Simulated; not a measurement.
# LiSb3: the cost of one run

Computed with an electronic-structure code (DFT PBE, scalar-relativistic, plane waves, PAW, unless a step's input says otherwise).

1 further run of the same task is left out (it didn't finish).

### Step 1. The starting structure

Symmetry: Pm-3m, No. 221, cubic system. The conventional cell has a = 4.681 Å, b = 4.681 Å, c = 4.681 Å, α = 90.00°, β = 90.00°, γ = 90.00°. Li (site symmetry m-3m) has 12 Sb at 3.31 Å as nearest neighbours. Sb (site symmetry 4/mmm) is surrounded by 4 Li at 3.31 Å and 8 Sb at 3.31 Å.

Structure file:

```cif
data_structure
_symmetry_space_group_name_H-M 'Pm-3m'
_symmetry_Int_Tables_number 221
_cell_length_a 4.6810
_cell_length_b 4.6810
_cell_length_c 4.6810
_cell_angle_alpha 90.000
_cell_angle_beta 90.000
_cell_angle_gamma 90.000
_cell_volume 102.57
loop_
_atom_site_label
_atom_site_type_symbol
_atom_site_symmetry_multiplicity
_atom_site_Wyckoff_symbol
_atom_site_fract_x
_atom_site_fract_y
_atom_site_fract_z
_atom_site_occupancy
Li1 Li 1 a 0.00000 0.00000 0.00000 1
Sb1 Sb 3 c 0.50000 0.00000 0.50000 1
```

Source of the structure: the Materials Project (structure only).

(A quick probe on a coarse mesh, which set the mesh and smearing, is not shown.)

### Step 3. Relaxing cell and atoms

input.yaml reads:

```yaml
crystal:
  lattice:
    - [4.681021, 0.0, 0.0]
    - [0.0, 4.681021, 0.0]
    - [0.0, 0.0, 4.681021]
  atoms:
    - { symbol: Li, position: [0.0, 0.0, 0.0] }
    - { symbol: Sb, position: [0.5, 0.0, 0.5] }
    - { symbol: Sb, position: [0.0, 0.5, 0.5] }
    - { symbol: Sb, position: [0.5, 0.5, 0.0] }
basis:
  ecutwfc: 420
kpoints:
  mp_grid: { grid: [10, 10, 10] }
hamiltonian:
  xc: pbe
scf:
  occupations: { method: gaussian, width: 0.1 }
output:
  forces: true
  stress: true
  eigenvalues: true
relax:
  adjacent_minimum: "off"
  f_tol: 0.005
  max_steps: 80
  cell: { stress_tol: 0.05 }
```

Run with:

```bash
$ dft run input.yaml --threads 1 --pin off --max-ram 2560MiB --backend cpu --events-out ev --progress --plain --runs-dir out
```

What time and memory should one allow on 1 thread of Intel Xeon Platinum 8259CL at 2.50GHz (Skylake/Cascade Lake), shared host?

About 31 s, with a peak of 0.49 GiB.
